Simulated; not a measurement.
# Si on a two-dimensional sheet of VSeS of the 1T type: a probe moved over the surface at fixed height, part 2 of 2

How does the energy of Si on a two-dimensional sheet of VSeS of the 1T type (3 atoms of substrate and one adsorbate in a 1 × 1 cell) change over two coordinates at once? A grid of runs gives the map.

DFT PBE+D3(BJ), scalar-relativistic, plane waves, PAW. The steps go on from the part before.

## (9) Grid point (1/6, 2/6) of the map's two axes

Contents of input.yaml:

```yaml
crystal:
  lattice:
    - [3.2205658309, 0.0, 0.0]
    - [-1.6102829154, 2.7890918241, 0.0]
    - [0.0, 0.0, 20.3573880199]
  atoms:
    - { symbol: V, position: [0.0, 0.0, 0.2773695587], spin: 0.51 }
    - { symbol: S, position: [0.3333333333, 0.6666666667, 0.3466745347] }
    - { symbol: Se, position: [0.6666666667, 0.3333333333, 0.1964888617] }
    - { symbol: Si, position: [0.5, 1.0, 0.5087778457], spin: 2.0 }
basis:
  ecutwfc: 420
kpoints:
  mp_grid: { grid: [9, 9, 1] }
hamiltonian:
  xc: pbe
  dispersion: d3bj
scf:
  occupations: { method: gaussian, width: 0.1 }
output:
  forces: true
  eigenvalues: true
  populations: true
magnetization:
  spin_polarized: true
efield:
  axis: 3
  dipole_correction: true
  ramp_width: 0.04
```

The run is started by

```sh
dft run input.yaml --threads 1 --pin off --max-ram 3072MiB --backend cpu --events-out ev --progress --plain --runs-dir out
```

The program printed (excerpt; [...] marks lines left out):

```text
[...]
WARN: the starting moments were not kept: the SCF closed with an absolute magnetisation of 1.9e-5 μB, where they sum to 2.51 μB in size (2 sites). That is at most 0.1 of that sum. Measured as dr2_m measures the in/out step, that magnetisation stands 4.1e-11 eV from none, at or under the [...]
SCF converged after 14 iterations
Magnetization: 0.0000 μB (19.5000 up, 19.5000 down)
Absolute magnetization: 0.0000 μB (∫|ρ↑−ρ↓|, with the PAW one-centre terms)
Spin contamination: 0.0000 ħ² per cell (⟨S²⟩ above its minimum at these occupations)
Per-site moments (μB) at R_I (Å): [(-8.849097157614371e-7, 0.9628051697036193), (-2.7619246132641047e-7, 0.9628051697036193), (2.1107155228437166e-7, 1.0244938324842898), (1.4003752469316375e-6, 1.32848340523927)]
Free energy (F): -9921.086030 eV
[...]
E sigma→0 (E₀):  -9921.079745 eV
Entropy (-TS):   -0.012571 eV (-3.143 meV/atom)
Fermi energy:    1.163071 eV
Dipole field:    D = 0.023381 V/Å  (p = 0.023627 e·Å, saw-weighted, corrected)
Work function:   Φ+ = 4.4472 eV   Φ− = 4.9231 eV
Levels:          The Fermi level and band energies are counted from a zero that moves with the ramp; work functions are not
[...]
--- Forces (eV/Å), atoms counted from 1 ---
  atom   1  V      0.00000000     0.01522243     0.25197174
  atom   2  S      0.00000000     0.06621670     0.14948784
  atom   3  Se     0.00000000     0.00560567    -0.01729827
  atom   4  Si    -0.00000000    -0.08704613    -0.38416042
[...]
--- Band table (eV; the first three rows and the last of 50) ---
  k-point 0 ↑: bands = ["-63.5595", "-46.6140", "-46.6140", "-46.5590", "-46.5590", "-46.5383", "-37.3959", "-37.3943", "-37.3361", "-13.5413", "-12.4551", "-7.7650", "-4.4865", "-1.5856", "-1.5050", "-1.5036", "-0.0497", "1.0311", "1.0358", "1.4838", "1.9460", "1.9486", "4.5433", [...]
--- Löwdin populations: 4 sites ---
  site symbol       q [e]    m [muB]
     0      V     12.4007    -0.0000
     1      S      6.2425    -0.0000
     2     Se     16.1795     0.0000
     3     Si      3.9457     0.0000
  spilling = 0.005938 (of n_electrons = 39.000000)
```

Wall time 31 s (1 thread of Intel Xeon Platinum 8488C (Sapphire Rapids), shared host); peak memory 0.59 GiB.

This gives work function 4.45 eV (top face), 4.92 eV (bottom face); dipole along +c 0.024 e·Å per cell.

## (10) Grid point (1/6, 4/6) of the map's two axes

Changes to input.yaml since step 9:

```diff
@@ -9,3 +9,3 @@
     - { symbol: Se, position: [0.6666666667, 0.3333333333, 0.1964888617] }
-    - { symbol: Si, position: [0.5, 1.0, 0.5087778457], spin: 2.0 }
+    - { symbol: Si, position: [0.5, 1.3333333333, 0.5087778457], spin: 2.0 }
 basis:
```

The run is started by

```sh
dft run input.yaml --threads 1 --pin off --max-ram 3072MiB --backend cpu --events-out ev --progress --plain --runs-dir out
```

The program printed (excerpt; [...] marks lines left out):

```text
[...]
WARN: the starting moments were not kept: the SCF closed with an absolute magnetisation of 1.3e-5 μB, where they sum to 2.51 μB in size (2 sites). That is at most 0.1 of that sum. Measured as dr2_m measures the in/out step, that magnetisation stands 2.1e-11 eV from none, at or under the [...]
SCF converged after 15 iterations
Magnetization: -0.0000 μB (19.5000 up, 19.5000 down)
Absolute magnetization: 0.0000 μB (∫|ρ↑−ρ↓|, with the PAW one-centre terms)
Spin contamination: 0.0000 ħ² per cell (⟨S²⟩ above its minimum at these occupations)
Per-site moments (μB) at R_I (Å): [(-1.0253477573056239e-7, 0.9628051696530499), (-4.6449489673672366e-7, 0.9628051696530499), (-1.776276280699798e-7, 1.0244938324367654), (-4.5742504303466303e-7, 1.3284834052289576)]
Free energy (F): -9921.053085 eV
[...]
E sigma→0 (E₀):  -9921.046721 eV
Entropy (-TS):   -0.012728 eV (-3.182 meV/atom)
Fermi energy:    1.143221 eV
Dipole field:    D = 0.021536 V/Å  (p = 0.021763 e·Å, saw-weighted, corrected)
Work function:   Φ+ = 4.4909 eV   Φ− = 4.9293 eV
Levels:          The Fermi level and band energies are counted from a zero that moves with the ramp; work functions are not
[...]
--- Forces (eV/Å), atoms counted from 1 ---
  atom   1  V      0.00517251    -0.00608106     0.21667199
  atom   2  S      0.01790791    -0.02015627     0.09923115
  atom   3  Se     0.00344560    -0.00064111    -0.01391286
  atom   4  Si    -0.02652539     0.02687813    -0.30199402
[...]
--- Band table (eV; the first three rows and the last of 82) ---
  k-point 0 ↑: bands = ["-63.5716", "-46.6251", "-46.6251", "-46.5702", "-46.5701", "-46.5494", "-37.4057", "-37.4033", "-37.3523", "-13.5448", "-12.4500", "-7.7760", "-4.4793", "-1.5709", "-1.5078", "-1.5060", "-0.0665", "1.0225", "1.0252", "1.4673", "1.9442", "1.9479", "4.5395", [...]
--- Löwdin populations: 4 sites ---
  site symbol       q [e]    m [muB]
     0      V     12.3979    -0.0000
     1      S      6.2480    -0.0000
     2     Se     16.1794    -0.0000
     3     Si      3.9428    -0.0000
  spilling = 0.005945 (of n_electrons = 39.000000)
```

Run time: 53 s. Hardware: 1 thread of Intel Xeon Platinum 8488C (Sapphire Rapids), shared host; peak memory 0.68 GiB.

From the log: work function 4.49 eV (top face), 4.93 eV (bottom face); dipole along +c 0.022 e·Å per cell.

## (11) Point (3/6, 2/6) of the map's two axes

Changes to input.yaml since step 10:

```diff
@@ -9,3 +9,3 @@
     - { symbol: Se, position: [0.6666666667, 0.3333333333, 0.1964888617] }
-    - { symbol: Si, position: [0.5, 1.3333333333, 0.5087778457], spin: 2.0 }
+    - { symbol: Si, position: [0.8333333333, 1.0, 0.5087778457], spin: 2.0 }
 basis:
```

The run is started by

```sh
dft run input.yaml --threads 1 --pin off --max-ram 3072MiB --backend cpu --events-out ev --progress --plain --runs-dir out
```

The program printed (excerpt; [...] marks lines left out):

```text
Warning: RAYON_NUM_THREADS=1 ignored (pool sized by the plan → 1); use --threads N
[...]
[... 6 set-up lines as earlier in the session ...]
[...]
Crystal: 4 atoms, lattice volume = 182.859 Å³
Basis set: ecut = 420 eV, 3669 PW (Γ), exchange–correlation on 48×48×288 points (8 copies of the dense FFT grid, shifted against one another)
Bands: 25, of which v1, the nominal top of the filled ones, is band 20 counted from 1 (19 counted from 0)
[... 1 set-up line as earlier in the session ...]
k-points: 41 of 81 (time reversal used)
[...]
Starting moments: Σ|m| = 2.51 μB on 2 of 4 sites
[...]
WARN: the starting moments were not kept: the SCF closed with an absolute magnetisation of 1.2e-5 μB, where they sum to 2.51 μB in size (2 sites). That is at most 0.1 of that sum. Measured as dr2_m measures the in/out step, that magnetisation stands 2.3e-11 eV from none, at or under the [...]
Per-site moments (μB) at R_I (Å): [(-3.1224746593407383e-6, 0.9628051696530499), (-4.623680237626314e-8, 0.9628051696530499), (2.7666741516755894e-7, 1.0244938324367654), (-9.847463641739034e-7, 1.3284834052289576)]
Free energy (F): -9921.036284 eV
[...]
E sigma→0 (E₀):  -9921.029088 eV
Entropy (-TS):   -0.014392 eV (-3.598 meV/atom)
Fermi energy:    1.138507 eV
Dipole field:    D = 0.021609 V/Å  (p = 0.021837 e·Å, saw-weighted, corrected)
Work function:   Φ+ = 4.4963 eV   Φ− = 4.9362 eV
Levels:          The Fermi level and band energies are counted from a zero that moves with the ramp; work functions are not
[...]
--- Forces (eV/Å), atoms counted from 1 ---
  atom   1  V      0.01168411     0.00575782     0.19353122
  atom   2  S      0.04660268     0.01650996     0.08837172
  atom   3  Se    -0.00094353     0.00056037    -0.01160592
  atom   4  Si    -0.05734335    -0.02282828    -0.27029568
[...]
--- Band table (eV; the first three rows and the last of 82) ---
[... band rows left out ...]
[...]
--- Löwdin populations: 4 sites ---
  site symbol       q [e]    m [muB]
     0      V     12.3982    -0.0000
     1      S      6.2504     0.0000
     2     Se     16.1796     0.0000
     3     Si      3.9389    -0.0000
  spilling = 0.005973 (of n_electrons = 39.000000)
```

Run time: 58 s. Hardware: 1 thread of Intel Xeon Platinum 8488C (Sapphire Rapids), shared host; peak memory 0.67 GiB.

This gives work function 4.50 eV (top face), 4.94 eV (bottom face); dipole along +c 0.022 e·Å per cell.

## (12) Changing settings: xc r2scan, ecutwfc left out

Changes to input.yaml since step 11:

```diff
@@ -10,4 +10,2 @@
     - { symbol: Si, position: [0.8333333333, 1.0, 0.5087778457], spin: 2.0 }
-basis:
-  ecutwfc: 420
 kpoints:
@@ -15,3 +13,3 @@
 hamiltonian:
-  xc: pbe
+  xc: r2scan
   dispersion: d3bj
@@ -22,3 +20,2 @@
   eigenvalues: true
-  populations: true
 magnetization:
```

The run is started by

```sh
dft run input.yaml --threads 1 --pin off --max-ram 3072MiB --backend cpu --events-out ev --progress --plain --runs-dir out
```

The program printed (excerpt; [...] marks lines left out):

```text
Warning: the engine holds no damping parameters fitted to this dispersion correction and functional, so the run takes those fitted to r2scan beside the three-body term, which d3bj leaves out (hamiltonian.dispersion, under Limitations)
Warning: RAYON_NUM_THREADS=1 ignored (pool sized by the plan → 1); use --threads N
[...]
[... 1 set-up line as earlier in the session ...]
Pseudopotential: V, paw, valence charge 13, recommended cutoff 500 eV (meta_gga), V.paw
Pseudopotential: S, paw, valence charge 6, recommended cutoff 500 eV (meta_gga), S.paw
Pseudopotential: Se, paw, valence charge 16, recommended cutoff 500 eV (meta_gga), Se.paw
Pseudopotential: Si, paw, valence charge 4, recommended cutoff 500 eV (meta_gga), Si.paw
Functional definition: r2SCAN
[...]
Crystal: 4 atoms, lattice volume = 182.859 Å³
Basis set: ecut = 500 eV, 4629 PW (Γ), exchange–correlation on 96×96×600 points (64 copies of the dense FFT grid, shifted against one another)
[...]
SCF converged after 20 iterations
Magnetization: 0.7025 μB (19.8512 up, 19.1488 down)
Absolute magnetization: 1.3461 μB (∫|ρ↑−ρ↓|, with the PAW one-centre terms)
Spin contamination: 0.1775 ħ² per cell (⟨S²⟩ above its minimum at these occupations)
Per-site moments (μB) at R_I (Å): [(0.8246014960730012, 0.9628051696530499), (-0.043299087196003554, 0.9628051696530499), (-0.09918600220974423, 1.0244938324367654), (-0.05857077793085218, 1.3284834052289576)]
Free energy (F): -9941.029309 eV
[...]
E sigma→0 (E₀):  -9941.024954 eV
Entropy (-TS):   -0.008711 eV (-2.178 meV/atom)
Fermi energy:    0.998665 eV
Dipole field:    D = 0.017509 V/Å  (p = 0.017694 e·Å, saw-weighted, corrected)
Work function:   Φ+ = 4.7287 eV   Φ− = 5.0851 eV
Levels:          The Fermi level and band energies are counted from a zero that moves with the ramp; work functions are not
[...]
--- Forces (eV/Å), atoms counted from 1 ---
  atom   1  V      0.00454233     0.00061942     0.09945535
  atom   2  S      0.03519847     0.01681148    -0.09366465
  atom   3  Se     0.00145608     0.00017845     0.11943354
  atom   4  Si    -0.04119707    -0.01760960    -0.12521662
[...]
--- Band table (eV; the first three rows and the last of 82) ---
[... band rows left out ...]
[...]
```

Wall time 2 min (1 thread of Intel Xeon Platinum 8488C (Sapphire Rapids), shared host); peak memory 0.99 GiB.

| run | ending | energy change | gap (eV) | abs. moment (μB) | force (eV/Å) | cycles | time |
| --- | --- | --- | --- | --- | --- | --- | --- |
| step 11 | converged | - | 0.00 | 0.00 | 0.28 | 16 | 58 s |
| variant | converged | not comparable | 0.00 | 1.35 | 0.13 | 20 | 2 min |

A change of functional puts the total energy on another scale; the absolute moment goes from 0.00 to 1.35 μB and the largest force goes from 0.28 to 0.13 eV/Å. The cutoff changed too. Cost: 20 SCF cycles against 16, 2 min against 58 s.

## (13) Energy over the grid

10 points were computed, 26 more follow by symmetry. Energies in meV, from the lowest computed point:

```tsv
position of Si4 along the second surface vector, from above S2 ↓, position of Si4 along the first surface vector, from above S2 →	0/6	1/6	2/6	3/6	4/6	5/6
5/6	25	59	92	92	59	25
4/6	75	92	100	92	75	66
3/6	101	92	92	101	109	109
2/6	75	59	75	109	126	109
1/6	25	25	66	109	109	66
0/6	0	25	75	101	75	25
```

The work function of the top face (eV) at each point:

```csv
"position of Si4 along the second surface vector, from above S2 ↓, position of Si4 along the first surface vector, from above S2 →",0/6,1/6,2/6,3/6,4/6,5/6
5/6,4.402,4.447,4.491,4.491,4.447,4.402
4/6,4.463,4.491,4.502,4.491,4.463,4.447
3/6,4.495,4.491,4.491,4.495,4.496,4.496
2/6,4.463,4.447,4.463,4.496,4.514,4.496
1/6,4.402,4.402,4.447,4.496,4.496,4.447
0/6,4.374,4.402,4.463,4.495,4.463,4.402
```

Energy (meV) at eleven even steps along the easiest path on the interpolated surface, from (0/6, 0/6) of the map's two axes: 0, 9, 33, 67, 93, 93, 76, 52, 29, 9, 0.

## (14) Results

The summary covers parts 1 to 2.

| quantity | value |
| --- | --- |
| lowest point | the top site over a surface S atom, (0/6, 0/6) of the map's two axes |
| highest computed point | (4/6, 2/6) of the map's two axes, 126 meV above the lowest |
| work function of the top face (eV) | 4.374 at (0/6, 0/6) of the map's two axes to 4.514 at (4/6, 2/6) of the map's two axes; 4.374 at the lowest point |
| time for all points | 6.7 min on 1 thread, shared host |
| step 6, run with mp_grid.grid [11, 11, 1] (against step 5) | +0.4 meV/atom |
| step 12, run with xc r2scan, ecutwfc left out (against step 11) | converged; the absolute moment goes from 0.00 to 1.35 μB; the largest force goes from 0.28 to 0.13 eV/Å |

The lowest computed point is at the top site over a surface S atom, (0/6, 0/6) of the map's two axes. No other kind of well shows on this grid. The highest computed point, a threefold hollow over a second-layer V atom, (4/6, 2/6) of the map's two axes, lies 126 meV above the lowest. On the interpolated surface the easiest way out of the lowest well to its copy in the next cell or period passes a barrier of about 97 meV. The host is rigid and the atom is kept to this plane, so wells and barriers of the map are not those of diffusion.
